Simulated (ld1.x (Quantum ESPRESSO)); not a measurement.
# A PAW potential for radium, from input to tests

Task: generate the file, and judge it by its errors in other configurations, its logarithmic derivatives, its ghosts and its cutoff.

The numbers are computed with ld1.x (Quantum ESPRESSO) 7.5 (PBE, scalar-relativistic, spin-unpolarised reference atom).

## (1) Starting point

The settings as typed:

| Quantity | Value |
| --- | --- |
| element | radium (Ra, Z = 88) |
| type | PAW |
| frozen core | [Xe] 4f14 5d10 |
| valence charge | 10 |
| reference configuration | 6s2 6p6 6d0 7s2 7p0 |
| partial waves | 6s (bound): rcut 2.10, rcutus 2.75 bohr; 7s (bound): rcut 2.10, rcutus 2.75 bohr; 6p (bound): rcut 2.70, rcutus 3.00 bohr; 7p (bound, empty): rcut 2.70, rcutus 3.00 bohr; 6d (bound, empty): rcut 2.35, rcutus 3.05 bohr; 6d channel at 0.55 Ry: rcut 2.35, rcutus 3.05 bohr |
| local potential | all-electron potential smoothed inside 3.00 bohr (lloc = -1) |
| core correction | Bessel-smoothed model core inside 2.20 bohr |
| augmentation charge | BESSEL, radius 2.35 bohr |

The nodes and maxima of the atom's own shells, from an earlier all-electron run, set the scale for the radii.

All-electron outer shells of the reference configuration (PBE, scalar-relativistic, ld1.x):

| shell | level (eV) | outermost node (bohr) | outermost maximum (bohr) |
| --- | --- | --- | --- |
| 5p | -159.62 | 0.43 | 0.77 |
| 5d | -69.20 | 0.46 | 0.88 |
| 6s | -34.97 | 0.86 | 1.53 |
| 6p | -16.58 | 0.98 | 1.84 |
| 7s | -3.28 | 2.00 | 4.10 |
| 6d | -1.31 | 1.22 | 3.03 |
| 7p | -1.01 | 2.56 | 5.74 |

## (2) Generation

Input file Ra.in:

```
 &input
   title='Ra', zed=88., rel=1, dft='PBE', iswitch=3,
   config='[Rn] 6d0 7s2 7p0',
   nld=3, rlderiv=3.30, eminld=-5.0, emaxld=5.0, deld=0.02
 /
 &inputp
   pseudotype=3, lpaw=.true., tm=.true., lloc=-1, rcloc=3.00,
   nlcc=.true., new_core_ps=.true., rcore=2.20,
   which_augfun='BESSEL', rmatch_augfun=2.35,
   file_pseudopw='Ra.UPF', file_wfcaegen='ae.wfc', file_wfcncgen='nc.wfc', file_beta='beta', file_chi='chi', file_wfcusgen='us.wfc'
 /
6
6S  1  0   2.00   0.00  2.10  2.75  0.0
7S  2  0   2.00   0.00  2.10  2.75  0.0
6P  2  1   6.00   0.00  2.70  3.00  0.0
7P  3  1   0.00   0.00  2.70  3.00  0.0
6D  3  2   0.00   0.00  2.35  3.05  0.0
6D  3  2   0.00   0.55  2.35  3.05  0.0
 &test
   configts(1)='6s2 6p6 6d0 7s2 7p0'
 /
```

The run is started by

```bash
$ ld1.x < Ra.in > Ra.out
```

Output in Ra.out (without the banner and most projector matrices):

```text
     Program LD1 v.7.5
     --------------------------- All-electron run ----------------------------

     Ra
     scalar relativistic calculation

     atomic number is 88.00
     dft =PBE   lsd =0 sic =0 latt =0  beta=0.20 tr2=1.0E-14
     Exchange-correlation= PBE
                           (   1   4   3   4   0   0   0)
     mesh =1287 r(mesh) =  99.25211 a.u. xmin = -7.00 dx = 0.01250
     1 Ry =  13.60569312 eV, c = 137.03599908

     n l     nl                  e(Ry)          e(Ha)          e(eV)
     1 0     1S 1( 2.00)     -7661.8001     -3830.9000   -104244.1007
     2 0     2S 1( 2.00)     -1408.0449      -704.0224    -19157.4268
     2 1     2P 1( 6.00)     -1185.7713      -592.8857    -16133.2409
     3 0     3S 1( 2.00)      -349.2708      -174.6354     -4752.0714
     3 1     3P 1( 6.00)      -286.8596      -143.4298     -3902.9231
     4 0     4S 1( 2.00)       -85.6922       -42.8461     -1165.9011
     4 1     4P 1( 6.00)       -65.2820       -32.6410      -888.2063
     3 2     3D 1(10.00)      -229.1484      -114.5742     -3117.7227
     5 0     5S 1( 2.00)       -17.8199        -8.9100      -242.4524
     5 1     5P 1( 6.00)       -11.7318        -5.8659      -159.6188
     4 2     4D 1(10.00)       -43.5338       -21.7669      -592.3069
     6 0     6S 1( 2.00)        -2.5699        -1.2850       -34.9655
     5 2     5D 1(10.00)        -5.0862        -2.5431       -69.2018
     4 3     4F 1(14.00)       -20.0286       -10.0143      -272.5029
     6 1     6P 1( 6.00)        -1.2185        -0.6093       -16.5790
     6 2     6D 1( 0.00)        -0.0964        -0.0482        -1.3116
     7 0     7S 1( 2.00)        -0.2412        -0.1206        -3.2814
     7 1     7P 1( 0.00)        -0.0741        -0.0371        -1.0087

     final scf error:  9.0E-16 reached in  35 iterations

     Etot =  -49948.629694 Ry,  -24974.314847 Ha, -679585.727526 eV

     Ekin =   57794.692121 Ry,   28897.346060 Ha,  786336.845134 eV
     Encl = -125675.026770 Ry,  -62837.513385 Ha,-1709895.847462 eV
     Eh   =   18804.243937 Ry,    9402.121968 Ha,  255844.772416 eV
     Exc  =    -872.538981 Ry,    -436.269491 Ha,  -11871.497613 eV

     normalization and overlap integrals

     s(1S/1S) =  1.000000  <r> =   0.0145  <r2> =    0.0003  r(max) =   0.0087
     s(2S/2S) =  1.000000  <r> =   0.0612  <r2> =    0.0044  r(max) =   0.0516
     s(2P/2P) =  1.000000  <r> =   0.0564  <r2> =    0.0039  r(max) =   0.0438
     s(3S/3S) =  1.000000  <r> =   0.1578  <r2> =    0.0285  r(max) =   0.1455
     s(3P/3P) =  1.000000  <r> =   0.1611  <r2> =    0.0301  r(max) =   0.1474
     s(4S/4S) =  1.000000  <r> =   0.3438  <r2> =    0.1333  r(max) =   0.3239
     s(4P/4P) =  1.000000  <r> =   0.3687  <r2> =    0.1543  r(max) =   0.3448
     s(3D/3D) =  1.000000  <r> =   0.1463  <r2> =    0.0250  r(max) =   0.1207
     s(5S/5S) =  1.000000  <r> =   0.7314  <r2> =    0.5980  r(max) =   0.6857
     s(5P/5P) =  1.000000  <r> =   0.8256  <r2> =    0.7653  r(max) =   0.7673
     s(4D/4D) =  1.000000  <r> =   0.3842  <r2> =    0.1700  r(max) =   0.3491
     s(6S/6S) =  1.000000  <r> =   1.6739  <r2> =    3.1346  r(max) =   1.5260
     s(5D/5D) =  1.000000  <r> =   0.9957  <r2> =    1.1296  r(max) =   0.8804
     s(4F/4F) =  1.000000  <r> =   0.3877  <r2> =    0.1772  r(max) =   0.3081
     s(6P/6P) =  1.000000  <r> =   2.0958  <r2> =    4.9617  r(max) =   1.8407
     s(6D/6D) =  1.000000  <r> =   4.3018  <r2> =   22.5470  r(max) =   3.0349
     s(7S/7S) =  1.000000  <r> =   4.7377  <r2> =   25.3693  r(max) =   4.0966
     s(7P/7P) =  1.000000  <r> =   6.9204  <r2> =   54.6808  r(max) =   5.7412

     ------------------------ End of All-electron run ------------------------

     --------------------- Generating PAW atomic setup --------------------

      Generating local potential from pseudized AE potential:
      Matching radius rcloc =   3.0000

      Local pseudo, rcloc= 2.997 Estimated cut-off energy=     2.79 Ry

      Computing core charge for nlcc:

       r > 2.22 : true rho core
      Core charge pseudized with two Bessel functions
      Integrated core pseudo-charge :   3.24
      Wfc-us  6S rcutus= 2.781  Estimated cut-off energy=     7.27 Ry
      Wfc-us  7S rcutus= 2.781  Estimated cut-off energy=    14.66 Ry
      Wfc-us  6P rcutus= 2.997  Estimated cut-off energy=     9.38 Ry
      Wfc-us  7P rcutus= 2.997  Estimated cut-off energy=    16.67 Ry
      Wfc-us  6D rcutus= 3.073  Estimated cut-off energy=    11.75 Ry
      Wfc-us  6D rcutus= 3.073  Estimated cut-off energy=    13.39 Ry

     Required augmentation: BESSEL   radius:    2.350000
     Suggested rho cutoff for augmentation:  17.77 Ry

     Estimated PAW energy = -910.797069 Ryd

     The PAW screened D coefficients
     2.54666     1.62219     0.00000     0.00000     0.00000     0.00000
     1.62219     0.77101     0.00000     0.00000     0.00000     0.00000
     0.00000     0.00000     0.36502     0.24175     0.00000     0.00000
     0.00000     0.00000     0.24175     0.07325     0.00000     0.00000
     0.00000     0.00000     0.00000     0.00000     0.07983     0.08255
     0.00000     0.00000     0.00000     0.00000     0.08255     0.08972

     The PAW descreened D coefficients (US)
     0.46531     0.03122     0.00000     0.00000     0.00000     0.00000
     0.03122    -0.21499     0.00000     0.00000     0.00000     0.00000
     0.00000     0.00000     0.15902    -0.17054     0.00000     0.00000
     0.00000     0.00000    -0.17054    -0.16077     0.00000     0.00000
     0.00000     0.00000     0.00000     0.00000    -0.01524    -0.00327
     0.00000     0.00000     0.00000     0.00000    -0.00327     0.01372

     ------------------- End of pseudopotential generation -------------------

     [... the all-electron block is printed once more ...]


     Computing logarithmic derivative in   3.29179
     Computing logarithmic derivative in   3.29179
     Computing the partial wave expansion
     R is outside the sphere for l=    0 j= 0.00
     R is outside the sphere for l=    0 j= 0.00
     R is outside the sphere for l=    1 j= 0.00
     R is outside the sphere for l=    1 j= 0.00
     R is outside the sphere for l=    2 j= 0.00
     R is outside the sphere for l=    2 j= 0.00

     ---------------------- Testing the pseudopotential ----------------------

     Ra
     scalar relativistic calculation

     atomic number is 88.00   valence charge is 10.00
     dft = SLA  PW   PBX  PBC   lsd =0 sic =0 latt =0  beta=0.20 tr2=1.0E-14
     mesh =1287 r(mesh) =  99.25211 xmin = -7.00 dx = 0.01250

     n l     nl             e AE (Ry)        e PS (Ry)    De AE-PS (Ry)
     1 0     6S   1( 2.00)       -2.56992       -2.56989       -0.00003
     2 1     6P   1( 6.00)       -1.21853       -1.21851       -0.00002
     3 2     6D   1( 0.00)       -0.09640       -0.09639       -0.00001
     2 0     7S   1( 2.00)       -0.24118       -0.24117       -0.00001
     3 1     7P   1( 0.00)       -0.07414       -0.07414       -0.00000

     eps = 5.0E-15  iter =  6

     Etot =  -49948.629694 Ry,  -24974.314847 Ha, -679585.727526 eV
     Etotps =  -910.797069 Ry,    -455.398535 Ha,  -12392.025419 eV

     Ekin =     103.170602 Ry,      51.585301 Ha,    1403.707552 eV
     Encl =    -178.743911 Ry,     -89.371955 Ha,   -2431.934797 eV
     Ehrt =      37.315339 Ry,      18.657669 Ha,     507.701050 eV
     Ecxc =    -872.539099 Ry,    -436.269550 Ha,  -11871.499224 eV
     (Ecc =      -3.001873 Ry,      -1.500936 Ha,     -40.842562 eV)

     ---------------------- End of pseudopotential test ----------------------
```

Run time: 2.8 s. Hardware: 1 thread of Neoverse-V1, shared host. (Generation and the later configuration tests together.)

Partial waves on a coarse radial grid (AE all-electron, PS pseudo):

```csv
r (bohr),7p AE,7p PS
0.152,0.0300,-0.0092
0.305,-0.0684,-0.0356
0.458,0.0309,-0.0758
0.610,0.1028,-0.1239
0.762,0.0879,-0.1740
0.915,0.0225,-0.2199
1.068,-0.0530,-0.2559
1.220,-0.1157,-0.2778
1.372,-0.1578,-0.2839
1.525,-0.1786,-0.2743
1.678,-0.1805,-0.2506
1.830,-0.1674,-0.2162
1.982,-0.1432,-0.1746
2.135,-0.1109,-0.1289
2.288,-0.0735,-0.0823
2.440,-0.0336,-0.0370
2.592,0.0073,0.0065
2.745,0.0484,0.0483
2.898,0.0884,0.0884
3.050,0.1265,0.1265
3.202,0.1626,0.1626
3.355,0.1967,0.1967
3.508,0.2283,0.2283
3.660,0.2573,0.2573
3.812,0.2838,0.2838
3.965,0.3080,0.3080
```

## (3) Transferability test

Input file Ra.test.in:

```
 &input
   title='Ra', zed=88., rel=1, dft='PBE', iswitch=2,
   config='[Rn] 6d0 7s2 7p0'
 /
 &test
   file_pseudo='Ra.UPF', nconf=8,
   configts(1)='6s2 6p6 6d0 7s2 7p0',
   configts(2)='6s2 6p6 6d0 7s1 7p0',
   configts(3)='6s2 6p6 6d0 7s0 7p0',
   configts(4)='6s2 6p6 6d0 7s1.5 7p0',
   configts(5)='6s2 6p6 6d0 7s0 7p1',
   configts(6)='6s1 6p6 6d0 7s2 7p0',
   configts(7)='6s2 6p6 6d0.5 7s1.5 7p0',
   configts(8)='6s2 6p5 6d0 7s2 7p0'
 /
```

The run is started by

```bash
$ ld1.x < Ra.test.in > Ra.test.out
```

Ra.test.out, the pseudopotential blocks, each with the warnings that came before it:

```text
     ---------------------- Testing the pseudopotential ----------------------

     Ra
     scalar relativistic calculation

     atomic number is 88.00   valence charge is 10.00
     dft =SLA  PW   PBX  PBC   lsd =0 sic =0 latt =0  beta=0.20 tr2=1.0E-14
     mesh =1287 r(mesh) =  99.25211 xmin = -7.00 dx = 0.01250

     n l     nl             e AE (Ry)        e PS (Ry)    De AE-PS (Ry)
     1 0     6S   1( 2.00)       -2.56992       -2.56989       -0.00003
     2 1     6P   1( 6.00)       -1.21853       -1.21851       -0.00002
     3 2     6D   1( 0.00)       -0.09640       -0.09639       -0.00001
     2 0     7S   1( 2.00)       -0.24118       -0.24117       -0.00001
     3 1     7P   1( 0.00)       -0.07414       -0.07414       -0.00000

     eps = 5.0E-15  iter =  6

     Etot =  -49948.629694 Ry,  -24974.314847 Ha, -679585.727526 eV
     Etotps =  -910.797069 Ry,    -455.398535 Ha,  -12392.025419 eV

     Ekin =     103.170602 Ry,      51.585301 Ha,    1403.707553 eV
     Encl =    -178.743911 Ry,     -89.371955 Ha,   -2431.934798 eV
     Ehrt =      37.315339 Ry,      18.657669 Ha,     507.701050 eV
     Ecxc =    -872.539099 Ry,    -436.269550 Ha,  -11871.499224 eV
     (Ecc =      -3.001873 Ry,      -1.500936 Ha,     -40.842562 eV)

     ---------------------- End of pseudopotential test ----------------------

     ---------------------- Testing the pseudopotential ----------------------

     Ra
     [...]
     n l     nl             e AE (Ry)        e PS (Ry)    De AE-PS (Ry)
     1 0     6S   1( 2.00)       -2.98740       -2.98765        0.00026
     2 1     6P   1( 6.00)       -1.63136       -1.63160        0.00024
     3 2     6D   1( 0.00)       -0.44988       -0.44994        0.00006
     2 0     7S   1( 1.00)       -0.56642       -0.56637       -0.00005
     3 1     7P   1( 0.00)       -0.34223       -0.34226        0.00003

     eps = 3.1E-16  iter =  9

     Etot =  -49948.229465 Ry,  -24974.114732 Ha, -679580.282135 eV
     Etotps =  -910.396791 Ry,    -455.198395 Ha,  -12386.579352 eV
     dEtot_ae =       0.400229 Ry
     dEtot_ps =       0.400279 Ry,   Delta E=      -0.000050 Ry

     [...]
     ---------------------- End of pseudopotential test ----------------------

     ---------------------- Testing the pseudopotential ----------------------

     Ra
     [...]
     n l     nl             e AE (Ry)        e PS (Ry)    De AE-PS (Ry)
     1 0     6S   1( 2.00)       -3.47235       -3.47322        0.00087
     2 1     6P   1( 6.00)       -2.10639       -2.10700        0.00061
     3 2     6D   1( 0.00)       -0.85801       -0.85812        0.00011
     2 0     7S   1( 0.00)       -0.92561       -0.92550       -0.00011
     3 1     7P   1( 0.00)       -0.63317       -0.63310       -0.00007

     eps = 1.8E-15  iter =  9

     Etot =  -49947.483654 Ry,  -24973.741827 Ha, -679570.134856 eV
     Etotps =  -909.650936 Ry,    -454.825468 Ha,  -12376.431484 eV
     dEtot_ae =       1.146040 Ry
     dEtot_ps =       1.146133 Ry,   Delta E=      -0.000093 Ry

     [...]
     ---------------------- End of pseudopotential test ----------------------

     ---------------------- Testing the pseudopotential ----------------------

     Ra
     [...]
     n l     nl             e AE (Ry)        e PS (Ry)    De AE-PS (Ry)
     1 0     6S   1( 2.00)       -2.76908       -2.76916        0.00009
     2 1     6P   1( 6.00)       -1.41592       -1.41601        0.00009
     3 2     6D   1( 0.00)       -0.26505       -0.26507        0.00002
     2 0     7S   1( 1.50)       -0.39858       -0.39856       -0.00002
     3 1     7P   1( 0.00)       -0.20243       -0.20245        0.00001

     eps = 1.8E-15  iter =  9

     Etot =  -49948.470269 Ry,  -24974.235134 Ha, -679583.558436 eV
     Etotps =  -910.637611 Ry,    -455.318805 Ha,  -12389.855877 eV
     dEtot_ae =       0.159425 Ry
     dEtot_ps =       0.159458 Ry,   Delta E=      -0.000033 Ry

     [...]
     ---------------------- End of pseudopotential test ----------------------

     ---------------------- Testing the pseudopotential ----------------------

     Ra
     [...]
     n l     nl             e AE (Ry)        e PS (Ry)    De AE-PS (Ry)
     1 0     6S   1( 2.00)       -3.08394       -3.08473        0.00080
     2 1     6P   1( 6.00)       -1.72288       -1.72351        0.00062
     3 2     6D   1( 0.00)       -0.51430       -0.51443        0.00013
     2 0     7S   1( 0.00)       -0.61904       -0.61898       -0.00006
     3 1     7P   1( 1.00)       -0.39418       -0.39422        0.00004

     eps = 9.6E-15  iter = 10

     Etot =  -49948.004637 Ry,  -24974.002319 Ha, -679577.223198 eV
     Etotps =  -910.172091 Ry,    -455.086046 Ha,  -12383.522163 eV
     dEtot_ae =       0.625057 Ry
     dEtot_ps =       0.624978 Ry,   Delta E=       0.000079 Ry

     [...]
     ---------------------- End of pseudopotential test ----------------------

     Warning: n=1, l=0 expected 0 nodes, found 1
     ---------------------- Testing the pseudopotential ----------------------

     Ra
     [...]
     n l     nl             e AE (Ry)        e PS (Ry)    De AE-PS (Ry)
     1 0     6S   1( 1.00)       -3.32102       -3.32413        0.00311
     2 1     6P   1( 6.00)       -1.90404       -1.90509        0.00105
     3 2     6D   1( 0.00)       -0.59744       -0.59688       -0.00056
     2 0     7S   1( 2.00)       -0.66861       -0.66916        0.00055
     3 1     7P   1( 0.00)       -0.40262       -0.40246       -0.00017

     eps = 7.3E-15  iter = 20

     Etot =  -49945.693220 Ry,  -24972.846610 Ha, -679545.774768 eV
     Etotps =  -907.857758 Ry,    -453.928879 Ha,  -12352.034050 eV
     dEtot_ae =       2.936474 Ry
     dEtot_ps =       2.939311 Ry,   Delta E=      -0.002838 Ry

     [...]
     ---------------------- End of pseudopotential test ----------------------

     ---------------------- Testing the pseudopotential ----------------------

     Ra
     [...]
     n l     nl             e AE (Ry)        e PS (Ry)    De AE-PS (Ry)
     1 0     6S   1( 2.00)       -2.55068       -2.55100        0.00032
     2 1     6P   1( 6.00)       -1.20190       -1.20216        0.00026
     3 2     6D   1( 0.50)       -0.08846       -0.08850        0.00004
     2 0     7S   1( 1.50)       -0.23432       -0.23428       -0.00004
     3 1     7P   1( 0.00)       -0.07231       -0.07234        0.00003

     eps = 7.7E-15  iter =  9

     Etot =  -49948.557130 Ry,  -24974.278565 Ha, -679584.740251 eV
     Etotps =  -910.724411 Ry,    -455.362205 Ha,  -12391.036855 eV
     dEtot_ae =       0.072563 Ry
     dEtot_ps =       0.072658 Ry,   Delta E=      -0.000095 Ry

     [...]
     ---------------------- End of pseudopotential test ----------------------

     ---------------------- Testing the pseudopotential ----------------------

     Ra
     [...]
     n l     nl             e AE (Ry)        e PS (Ry)    De AE-PS (Ry)
     1 0     6S   1( 2.00)       -3.25424       -3.25507        0.00083
     2 1     6P   1( 5.00)       -1.85503       -1.85440       -0.00063
     3 2     6D   1( 0.00)       -0.57975       -0.57892       -0.00084
     2 0     7S   1( 2.00)       -0.66235       -0.66298        0.00063
     3 1     7P   1( 0.00)       -0.40086       -0.40049       -0.00037

     eps = 4.9E-15  iter = 15

     Etot =  -49947.101109 Ry,  -24973.550555 Ha, -679564.930076 eV
     Etotps =  -909.267683 Ry,    -454.633841 Ha,  -12371.217061 eV
     dEtot_ae =       1.528584 Ry
     dEtot_ps =       1.529386 Ry,   Delta E=      -0.000802 Ry

     [...]
     ---------------------- End of pseudopotential test ----------------------
```

Excitation and ionisation energies from 6s2 6p6 6d0 7s2 7p0, with the error of the potential. A star marks tests that logged a warning.

| valence configuration | charge | ΔE all-electron (eV) | error AE − PS (meV) |
| --- | --- | --- | --- |
| 6s2 6p6 6d0 7s1 7p0 | +1 | 5.445 | -0.7 |
| 6s2 6p6 6d0 7s0 7p0 | +2 | 15.593 | -1.3 |
| 6s2 6p6 6d0 7s1.5 7p0 | +0.5 | 2.169 | -0.4 |
| 6s2 6p6 6d0 7s0 7p1 | +1 | 8.504 | +1.1 |
| 6s1 6p6 6d0 7s2 7p0 * | +1 | 39.953 | -39 |
| 6s2 6p6 6d0.5 7s1.5 7p0 | 0 | 0.987 | -1.3 |
| 6s2 6p5 6d0 7s2 7p0 | +1 | 20.797 | -11 |

## (4) Does it scatter like the atom?

Taken from the files of the generation run. The phase is arctan(r·u′/u) with u = r·R, unwrapped, with energies in Ry. A pole is an energy at which the radial function vanishes at the test radius. The pseudo phase is shifted by a multiple of π to meet the all-electron one at the reference energy. Levels narrower than the energy grid can be missing from the poles. Left out: p, where the overlap operator is not positive , so their phases aren't trusted. The last column is the largest difference on the grid between −1 and +1 Ry.

| channel | radius (bohr) | reference (Ry) | poles AE | poles PS | window around the reference with phases within 0.05 rad (Ry) | largest difference near zero (rad) |
| --- | --- | --- | --- | --- | --- | --- |
| s | 3.29 | -0.24 | -2.50, 2.41 | -2.50, 2.46 | below 4.5 | 0.003 |
| d | 3.29 | -0.10 | 1.01 | 1.01 | below 2.8 | 0.000 |

Phases (rad) along the scan:

```csv
E (Ry),s AE,s PS,d AE,d PS
-5.00,1.418,1.418,1.434,1.431
-4.48,1.406,1.406,1.423,1.422
-3.96,1.389,1.389,1.412,1.412
-3.44,1.362,1.362,1.399,1.399
-2.92,1.279,1.279,1.383,1.382
-2.40,-1.659,-1.659,1.360,1.359
-1.88,-1.778,-1.778,1.326,1.325
-1.36,-1.846,-1.846,1.268,1.268
-0.84,-1.951,-1.951,1.143,1.143
-0.32,-2.206,-2.206,0.635,0.635
0.20,-3.205,-3.204,-1.096,-1.096
0.72,-4.259,-4.256,-1.489,-1.489
1.24,-4.528,-4.526,-1.617,-1.617
1.76,-4.637,-4.633,-1.708,-1.709
2.28,-4.700,-4.695,-1.821,-1.828
2.80,-4.747,-4.741,-2.071,-2.127
3.32,-4.791,-4.780,-3.201,-3.609
3.84,-4.842,-4.822,-4.277,-4.404
4.36,-4.917,-4.876,-4.510,-4.579
4.88,-5.070,-4.961,-4.602,-4.659
```

## (5) Cutoff and ghost test in a Bessel basis

This step uses the generator's waves and projectors in a separate script. Basis: spherical Bessel functions vanishing at 20 bohr, q² up to the cutoff; potential fixed at the reference.

No cutoffs are read. The overlap operator is not positive in p (lowest eigenvalue -0.072), so the test is not defined there. The ghost test is not conclusive.

## (6) Results

```
                                                quantity                                                          value
                                                 cutoffs                                                 not determined
                                            bound ghosts                                                 not determined
                            largest test error (AE − PS)  -39 meV, for 6s1 6p6 6d0 7s2 7p0 (this test logged a warning)
largest phase difference near zero energy, channels read                                                      0.003 rad
         lowest eigenvalue of the overlap (Bessel basis)                                                     -0.072 (p)
```

The overlap operator is not positive definite in p, so a plane-wave run would break down once the basis is large enough. The worst unpolarised test, 6s1 6p6 6d0 7s2 7p0, is off by 39 meV on 40.0 eV; by total energies transferability rates as fair. No cutoffs are read. Ghosts could not be judged. Near zero energy the phases of the channels with partial waves that could be evaluated agree within 0.003 rad. All of this concerns the isolated atom, not yet a solid.
